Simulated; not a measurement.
# 40-atom supercell of perovskite BaTiO3, part 3 of 3

PAW.

### 4 Single point with r²SCAN

Input file in.yaml:

```yaml
crystal:
  lattice:
    - [7.939036, 0.000000, 0.000000]
    - [0.000000, 7.939036, 0.000000]
    - [0.000000, 0.000000, 7.939036]
  atoms:
    - { symbol: Ba, position: [0.000000, 0.000000, 0.000000] }
    - { symbol: Ba, position: [0.999999, 0.000000, 0.500000] }
    - { symbol: Ba, position: [0.000001, 0.500000, 0.000000] }
    - { symbol: Ba, position: [0.000000, 0.500000, 0.500000] }
    - { symbol: Ba, position: [0.500000, 0.000000, 0.000000] }
    - { symbol: Ba, position: [0.500001, 0.000000, 0.500000] }
    - { symbol: Ba, position: [0.499999, 0.500000, 0.000000] }
    - { symbol: Ba, position: [0.500000, 0.500000, 0.500000] }
    - { symbol: Ti, position: [0.250000, 0.250000, 0.250000] }
    - { symbol: Ti, position: [0.250000, 0.250000, 0.750000] }
    - { symbol: Ti, position: [0.250000, 0.750000, 0.250000] }
    - { symbol: Ti, position: [0.250000, 0.750000, 0.750000] }
    - { symbol: Ti, position: [0.750000, 0.250000, 0.250000] }
    - { symbol: Ti, position: [0.750000, 0.250000, 0.750000] }
    - { symbol: Ti, position: [0.750000, 0.750000, 0.250000] }
    - { symbol: Ti, position: [0.750000, 0.750000, 0.750000] }
    - { symbol: O, position: [0.250000, 0.250000, 0.000000] }
    - { symbol: O, position: [0.250000, 0.250000, 0.500000] }
    - { symbol: O, position: [0.250000, 0.750000, 0.000000] }
    - { symbol: O, position: [0.250000, 0.750000, 0.500000] }
    - { symbol: O, position: [0.750000, 0.250000, 0.000000] }
    - { symbol: O, position: [0.750000, 0.250000, 0.500000] }
    - { symbol: O, position: [0.750000, 0.750000, 0.000000] }
    - { symbol: O, position: [0.750000, 0.750000, 0.500000] }
    - { symbol: O, position: [0.000000, 0.250000, 0.250000] }
    - { symbol: O, position: [0.000000, 0.250000, 0.750000] }
    - { symbol: O, position: [0.000000, 0.750000, 0.250000] }
    - { symbol: O, position: [0.000000, 0.750000, 0.750000] }
    - { symbol: O, position: [0.500000, 0.250000, 0.250000] }
    - { symbol: O, position: [0.500000, 0.250000, 0.750000] }
    - { symbol: O, position: [0.500000, 0.750000, 0.250000] }
    - { symbol: O, position: [0.500000, 0.750000, 0.750000] }
    - { symbol: O, position: [0.250000, 0.000000, 0.250000] }
    - { symbol: O, position: [0.250000, 0.000000, 0.750000] }
    - { symbol: O, position: [0.250000, 0.500000, 0.250000] }
    - { symbol: O, position: [0.250000, 0.500000, 0.750000] }
    - { symbol: O, position: [0.750000, 0.000000, 0.250000] }
    - { symbol: O, position: [0.750000, 0.000000, 0.750000] }
    - { symbol: O, position: [0.750000, 0.500000, 0.250000] }
    - { symbol: O, position: [0.750000, 0.500000, 0.750000] }
kpoints:
  mp_grid: { grid: [1, 1, 1] }
hamiltonian:
  xc: r2scan
scf:
  occupations: { method: fermi_dirac, width: 0.01 }
output:
  forces: true
  eigenvalues: true
  populations: true
  eigenstates: { kpoints: [[0, 0, 0]], e_range: [-6.0, 6.0], localisation: true }
```

Run with:

```console
$ dft run in.yaml --threads 2 --pin off --max-ram 30400MiB --runs-dir r --events-out ev --progress --plain
```

The log of the run:

```text
Pseudopotentials: kind: paw
Functional definition: r2SCAN
  parameter k0 = 0.174
  parameter k1 = 0.065
  parameter a1 = 4.9479
  exchange = r2scan_x(k0 = k0, k1 = k1, a1 = a1)
  correlation = r2scan_c
Crystal: 40 atoms, lattice volume = 500.384 Å³
Basis set: ecut = 500 eV, 12797 PW (Γ), exchange–correlation on 240×240×240 points (64 copies of the dense FFT grid, shifted against one another)
Bands: 200, of which v1, the nominal top of the filled ones, is band 160 counted from 1 (159 counted from 0)
Symmetry: 384 space group operations
Space group: Pm-3m (ITA 221), of the structure as read, at distance tolerance 7.9e-5 Å
k-points: 1
Non-local potential: Ba, projectors of the file, l = 0: 3, l = 1: 2, l = 2: 2, l = 3: 2
Non-local potential: Ti, projectors of the file, l = 0: 3, l = 1: 2, l = 2: 3, l = 3: 1
Non-local potential: O, projectors of the file, l = 0: 2, l = 1: 2, l = 2: 1
PAW form: soft (Blöchl's): semilocal exchange-correlation on the pseudo side does not see the compensation charge
PAW frozen core: Ba, regenerated for the run's functional (the file was generated under x = pbe(κ = 0.804, μ = 0.2195149727645171), c = pbe(β = 0.06672455060314922))
PAW frozen core: Ti, regenerated for the run's functional (the file was generated under x = pbe(κ = 0.804, μ = 0.2195149727645171), c = pbe(β = 0.06672455060314922))
PAW frozen core: O, regenerated for the run's functional (the file was generated under x = pbe(κ = 0.804, μ = 0.2195149727645171), c = pbe(β = 0.06672455060314922))
PAW one-centre angular grid: Ba, 302 points (default); XC on 160 Gauss nodes
PAW one-centre angular grid: Ti, 590 points (default); XC on 160 Gauss nodes
PAW one-centre angular grid: O, 302 points (default); XC on 160 Gauss nodes
Initial density: superposition of atomic densities (neutral atoms: chi_scale 0, normalization atom), corrected by the library's trained network
Initial wavefunctions: pseudopotential atomic-orbital guess
Functional: x = r2scan, c = r2scan; τ floored in thin density (d = 2e-4 eV/Å³)
SCF iter   1: F=—  HF=-81464.161827 eV  |F-HF|=—  |Δ(HF+E_count)|=         —  Δρ=3.41e-2  dr2=7.29e0  dr2_τ=2.61e0  ethr=1.77e-3  ⟨swp⟩=4.0  Hψ=721  notcnv=0  defer=14
preconditioner: auto → Resta (q_TF=auto, 2.532 Å⁻¹)  ε∞=5.3  [insulator: Δε(μ)=2.729 eV  Ē_g=12.796 eV  σ=0.010 eV  W_gap=1.00  n_scr=146 (ndim 8)  ℏωp=26.6 eV  f_vac=0.000  D(μ)=0.00/eV (n_scr^D=0)  ε∞_Penn≈5.3]
SCF iter   2: F=—  HF=-81464.105888 eV  |F-HF|=—  |Δ(HF+E_count)|=   5.59e-2  Δρ=1.35e-2  dr2=4.10e-1  dr2_τ=3.10e-1  ethr=1.77e-3  ⟨swp⟩=3.0  Hψ=394  notcnv=0  defer=34
SCF iter   3: F=—  HF=-81464.065943 eV  |F-HF|=—  |Δ(HF+E_count)|=   3.99e-2  Δρ=4.71e-3  dr2=6.50e-2  dr2_τ=5.63e-3  ethr=1.28e-4  ⟨swp⟩=2.0  Hψ=292  notcnv=0  defer=34
SCF iter   4: F=—  HF=-81464.063626 eV  |F-HF|=—  |Δ(HF+E_count)|=   2.32e-3  Δρ=1.52e-3  dr2=6.94e-3  dr2_τ=1.22e-3  ethr=2.03e-5  ⟨swp⟩=3.0  Hψ=274  notcnv=0  defer=34
SCF iter   5: F=—  HF=-81464.062949 eV  |F-HF|=—  |Δ(HF+E_count)|=   6.77e-4  Δρ=2.28e-4  dr2=1.48e-4  dr2_τ=1.81e-5  ethr=2.17e-6  ⟨swp⟩=2.0  Hψ=288  notcnv=0  defer=34
SCF iter   6: F=—  HF=-81464.062859 eV  |F-HF|=—  |Δ(HF+E_count)|=   9.03e-5  Δρ=5.25e-5  dr2=1.58e-5  dr2_τ=9.73e-7  ethr=4.62e-8  ⟨swp⟩=2.0  Hψ=270  notcnv=0  defer=34
SCF iter   7: F=—  HF=-81464.062827 eV  |F-HF|=—  |Δ(HF+E_count)|=   3.16e-5  Δρ=1.64e-5  dr2=1.65e-6  dr2_τ=1.13e-7  ethr=4.94e-9  ⟨swp⟩=3.0  Hψ=405  notcnv=0  defer=34
SCF iter   8: F=—  HF=-81464.062827 eV  |F-HF|=—  |Δ(HF+E_count)|=   1.81e-7  Δρ=5.67e-6  dr2=1.89e-7  dr2_τ=2.86e-9  ethr=5.15e-10  ⟨swp⟩=2.0  Hψ=210  notcnv=0  defer=34
SCF iter   9: F=-81464.062827 eV  HF=-81464.062827 eV  |F-HF|=7.28e-11  |Δ(HF+E_count)|=   2.77e-8  Δρ=3.06e-7  dr2=4.77e-10  dr2_τ=6.13e-11  ethr=3.13e-11  ⟨swp⟩=11.0  Hψ=1100  notcnv=0
SCF 1 converged in 9 iterations: F = -81464.062827 eV  dr2 = 4.77e-10
NSCF: frozen V_eff on 1 k-points
SCF converged after 9 iterations
Free energy (F): -81464.062827 eV
Harris-Foulkes:  -81464.062827 eV  (|F-HF|=7.28e-11)
Internal energy: -81464.062827 eV  (E = F + TS)
E sigma→0 (E₀):  -81464.062827 eV
Fermi energy:    11.371769 eV
--- Per-component energies (eV) ---
  E_band       = -1278.447351
  E_kinetic    = 7817.414907
  E_local      = -16480.052023  (includes V_loc(G=0)·N_el)
  E_nonlocal   = 1592.236089
  E_hartree    = 6452.417356
  E_xc         = -3808.838742
  E_vxc        = -4840.562228  (∫ρ·V_xc dr)
  E_paw        = -54280.564926  (= ΣΔE_a)
  E_vpaw       = -2565.234287  (= ΣTr[D̂ρ^β])
  E_aug_tail   = 0.026370  (compensation charges beyond the density's cutoff)
  E_vtau       = 292.888489  (kinetic-family band-sum trace: ∫τ·v_τ [+ j·A + Jᵃ·Aᵃ] dr)
  E_ewald      = -22754.470947
  E_core_change = -2.230912  (= ΣΔE_core)
  E_smearing   = -0.000000  (= −TS)
  E_closure    = 0.000000  (closes the sum)
  Σ components = -81464.062827   (vs F -81464.062827, Δ=0.00e0)
--- Forces (eV/Å), atoms counted from 1 ---
  atom   1  Ba     0.00000000     0.00000000    -0.00000000
  atom   2  Ba     0.00000000     0.00000000    -0.00000000
  atom   3  Ba     0.00000000     0.00000000    -0.00000000
  atom   4  Ba     0.00000000     0.00000000    -0.00000000
  atom   5  Ba    -0.00000000     0.00000000    -0.00000000
  atom   6  Ba    -0.00000000     0.00000000    -0.00000000
  atom   7  Ba     0.00000000     0.00000000    -0.00000000
  atom   8  Ba     0.00000000     0.00000000     0.00000000
  atom   9  Ti     0.00000000     0.00000000    -0.00000000
  atom  10  Ti     0.00000000     0.00000000    -0.00000000
  atom  11  Ti    -0.00000000     0.00000000     0.00000000
  atom  12  Ti     0.00000000     0.00000000     0.00000000
  atom  13  Ti    -0.00000000    -0.00000000    -0.00000000
  atom  14  Ti    -0.00000000     0.00000000    -0.00000000
  atom  15  Ti    -0.00000000     0.00000000    -0.00000000
  atom  16  Ti    -0.00000000     0.00000000     0.00000000
  atom  17  O      0.00000000     0.00000000     0.00000000
  atom  18  O      0.00000000    -0.00000000    -0.00000000
  atom  19  O      0.00000000     0.00000000     0.00000000
  atom  20  O      0.00000000     0.00000000     0.00000000
  atom  21  O      0.00000000     0.00000000    -0.00000000
  atom  22  O      0.00000000     0.00000000    -0.00000000
  atom  23  O      0.00000000     0.00000000    -0.00000000
  atom  24  O      0.00000000     0.00000000     0.00000000
  atom  25  O      0.00000000     0.00000000    -0.00000000
  atom  26  O      0.00000000     0.00000000     0.00000000
  atom  27  O      0.00000000     0.00000000     0.00000000
  atom  28  O      0.00000000     0.00000000     0.00000000
  atom  29  O      0.00000000     0.00000000     0.00000000
  atom  30  O      0.00000000     0.00000000     0.00000000
  atom  31  O      0.00000000     0.00000000    -0.00000000
  atom  32  O      0.00000000     0.00000000    -0.00000000
  atom  33  O      0.00000000    -0.00000000     0.00000000
  atom  34  O      0.00000000    -0.00000000     0.00000000
  atom  35  O      0.00000000    -0.00000000     0.00000000
  atom  36  O      0.00000000    -0.00000000    -0.00000000
  atom  37  O      0.00000000    -0.00000000     0.00000000
  atom  38  O      0.00000000    -0.00000000     0.00000000
  atom  39  O      0.00000000    -0.00000000     0.00000000
  atom  40  O      0.00000000    -0.00000000    -0.00000000
  max |Σ_I F_I| component: 2.18e-23 eV/Å
--- Band table (eV) ---
  k-point 0: bands = ["-48.8038", "-48.8028", "-48.8028", "-48.8028", "-48.8018", "-48.8018", "-48.8018", "-48.8008", "-23.9907", "-23.9907", "-23.9907", "-23.9871", "-23.9871", "-23.9871", "-23.9871", "-23.9871", "-23.9871", "-23.9843", "-23.9843", "-23.9843", "-23.9315", "-23.9315", "-23.9315", "-23.9293", "-23.9293", "-23.9293", "-23.9293", "-23.9293", "-23.9293", "-23.9271", "-23.9271", "-23.9271", "-14.8519", "-14.6996", "-14.6996", "-14.6996", "-14.6055", "-14.6055", "-14.6055", "-14.5285", "-7.7150", "-7.7150", "-7.7150", "-7.4325", "-7.1356", "-7.1356", "-7.1356", "-6.8090", "-6.8090", "-6.7762", "-6.7762", "-6.7762", "-6.6946", "-6.6946", "-6.6946", "-6.6946", "-6.6946", "-6.6946", "-6.5274", "-6.5274", "-6.5274", "-6.4415", "-6.4415", "-6.4415", "-0.4148", "-0.4148", "-0.4148", "0.3216", "0.3216", "0.3216", "0.3216", "0.3216", "0.3216", "0.3641", "0.3641", "0.3641", "0.5575", "0.5575", "0.5575", "0.5575", "0.5575", "0.5575", "0.7968", "0.7968", "0.7968", "0.8150", "0.8150", "0.8150", "5.8061", "5.9427", "5.9427", "5.9427", "6.2024", "6.2024", "6.2024", "6.2833", "6.2833", "6.2833", "6.2981", "6.2981", "6.2981", "6.3150", "6.3150", "7.5942", "7.5942", "7.5942", "7.5942", "7.5942", "7.5942", "7.6639", "7.6639", "7.6639", "7.6639", "7.6639", "7.6639", "8.0253", "8.0253", "8.0253", "8.0984", "8.0984", "8.0984", "8.4977", "8.4977", "8.4977", "8.5277", "8.5277", "8.5277", "8.5412", "8.5412", "8.5412", "8.5412", "8.5412", "8.5412", "8.6770", "8.6770", "8.6770", "9.2670", "9.2670", "9.2670", "9.6135", "9.6135", "9.6135", "9.6135", "9.6135", "9.6135", "9.7424", "9.7424", "9.7424", "9.7424", "9.7424", "9.7424", "10.3643", "10.3643", "10.3643", "10.4102", "10.4102", "10.4102", "10.4624", "10.4624", "10.4624", "12.2810", "12.2810", "12.2810", "12.3967", "12.3967", "12.3967", "14.0822", "14.0822", "14.0822", "14.0822", "14.0822", "14.0822", "14.0939", "14.0939", "14.0939", "14.0939", "14.0939", "14.0939", "14.4828", "14.4828", "14.4896", "14.4896", "14.4896", "14.5241", "14.5241", "14.5241", "14.7925", "14.7925", "14.7925", "15.4633", "15.4633", "15.4633", "16.1381", "16.1381", "16.7310", "16.7310", "16.7310", "18.0207", "18.0207", "18.0207"]
--- Löwdin populations: 40 sites ---
  site symbol       q [e]
     0     Ba      8.2009
     1     Ba      8.2009
     2     Ba      8.2009
     3     Ba      8.2009
     4     Ba      8.2009
     5     Ba      8.2009
     6     Ba      8.2009
     7     Ba      8.2009
     8     Ti     10.6216
     9     Ti     10.6216
    10     Ti     10.6216
    11     Ti     10.6216
    12     Ti     10.6216
    13     Ti     10.6216
    14     Ti     10.6216
    15     Ti     10.6216
    16      O      6.9463
    17      O      6.9463
    18      O      6.9463
    19      O      6.9463
    20      O      6.9463
    21      O      6.9463
    22      O      6.9463
    23      O      6.9463
    24      O      6.9463
    25      O      6.9463
    26      O      6.9463
    27      O      6.9463
    28      O      6.9463
    29      O      6.9463
    30      O      6.9463
    31      O      6.9463
    32      O      6.9463
    33      O      6.9463
    34      O      6.9463
    35      O      6.9463
    36      O      6.9463
    37      O      6.9463
    38      O      6.9463
    39      O      6.9463
  spilling = 0.008463 (of n_electrons = 320.000000)
```

It took 16 s on 2 threads of AMD EPYC 7R13, shared host; peak memory 1.7 GiB.

Top filled level 10.462 eV, lowest empty level 12.281 eV: 1.82 eV apart at the Γ point alone.

Frontier states and how far they spread:

| level (eV) | spin | filling | atoms sharing it | main element | its share | largest atom |
| --- | --- | --- | --- | --- | --- | --- |
| -0.05 | both | 2.00 | 23.7 | O | 0.97 | – |
| -0.05 | both | 2.00 | 24.7 | O | 0.97 | – |
| 0.00 | both | 2.00 | 19.8 | O | 0.98 | – |
| 0.00 | both | 2.00 | 20.8 | O | 0.98 | – |
| 0.00 | both | 2.00 | 23.3 | O | 0.98 | – |
| 1.82 | both | 0.00 | 11.9 | Ti | 0.81 | Ti9 (0.10) |
| 1.82 | both | 0.00 | 11.9 | Ti | 0.81 | Ti9 (0.10) |
| 1.82 | both | 0.00 | 11.9 | Ti | 0.81 | Ti9 (0.10) |

The forces are under 0.005 eV/Å at this level too; no stress was asked, so this says nothing of the cell.

### 5 Summary of results

This closing draws on all 3 parts. Changes of volume or cell count from the first structure of part 1.

| level | time | k points | top filled to lowest empty (eV) | energy (eV/atom) | pressure (GPa) |
| --- | --- | --- | --- | --- | --- |
| PBEsol, relaxation | 7.8 s (GPU) | (¼, ¼, ¼) | 2.54 | -2005.4954 | 0.01 |
| HSE06 | 20 s (GPU) | Γ | 2.89 | -2032.5428 | - |
| r²SCAN | 16 s (2 CPU threads) | Γ | 1.82 | -2036.6016 | - |

```
     quantity                                                                      value
   relaxation                                           3 recorded steps, 0.00 eV gained
largest shift                                                                     0.00 Å
 relaxed cell  a = 7.939 Å, b = 7.939 Å, c = 7.939 Å, α = 90.00°, β = 90.00°, γ = 90.00°
```

**In words.** Relaxation gains 0.00 eV and leaves the fractional positions as they were, while the volume changes by -0.1 %. At the same k points, r²SCAN gives a spacing 1.07 eV smaller than the 2.89 eV of HSE06. The relaxation ran on other k points, so part of any difference from the later rows can come from the mesh. With one k point the spacing samples only the states that fold onto it, so it can exceed the gap over the zone.
